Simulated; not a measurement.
# TlI: the cost of one run

Program: an electronic-structure code. Level of theory: DFT PBEsol, all-electron LAPW, scalar-relativistic unless said. These are calculated values, not measurements.

## 1. The starting structure

Symmetry: Pm-3m, No. 221, cubic system. Conventional cell: a = 4.134 Å, b = 4.134 Å, c = 4.134 Å, α = 90.00°, β = 90.00°, γ = 90.00°. Tl (site symmetry m-3m) is surrounded by 8 I at 3.58 Å. I (site symmetry m-3m) is surrounded by 8 Tl at 3.58 Å.

As a file:

```xyz
2
Lattice="4.1336 0.0000 0.0000 0.0000 4.1336 0.0000 0.0000 0.0000 4.1336" Properties=species:S:1:pos:R:3 pbc="T T T"
Tl    0.0000    0.0000    0.0000
I     2.0668    2.0668    2.0668
```

Cartesian axes are those of the input's lattice vectors. The structure goes back to a database entry.

## 2. Reference run, fine mesh, LAPW

input.yaml

```yaml
crystal:
  lattice:
    - [4.13355420186, 0.0, 0.0]
    - [0.0, 4.13355420186, 0.0]
    - [0.0, 0.0, 4.13355420186]
  atoms:
    - { symbol: Tl, position: [0.0, 0.0, 0.0] }
    - { symbol: I, position: [0.5, 0.5, 0.5] }
kpoints:
  mp_grid: { grid: [6, 6, 6] }
scf:
  occupations: { method: fixed }
hamiltonian:
  xc: pbesol
  pseudopotentials: { kind: all_electron, lapw: { basis_error: 0.001 } }
magnetization:
  noncollinear: true
  spin_orbit: true
output:
  forces: true
  stress: true
  eigenvalues: true
  eigenstates:
    nscf_kmesh: { grid: [10, 10, 10] }
    de_dk: true
    e_range: [-9, 11.38300770905]
checkpoint:
  write: ck
  write_wavefunctions: false
```

Started as:

```
> dft run input.yaml --threads 1 --pin off --max-ram 3072MiB --backend cpu --events-out ev --progress --plain --runs-dir out
```

**Question.** How long does this run take on 1 thread of Arm Neoverse V2, shared host, and how much memory does it need?

About 2.2 min, with a peak of 0.44 GiB.
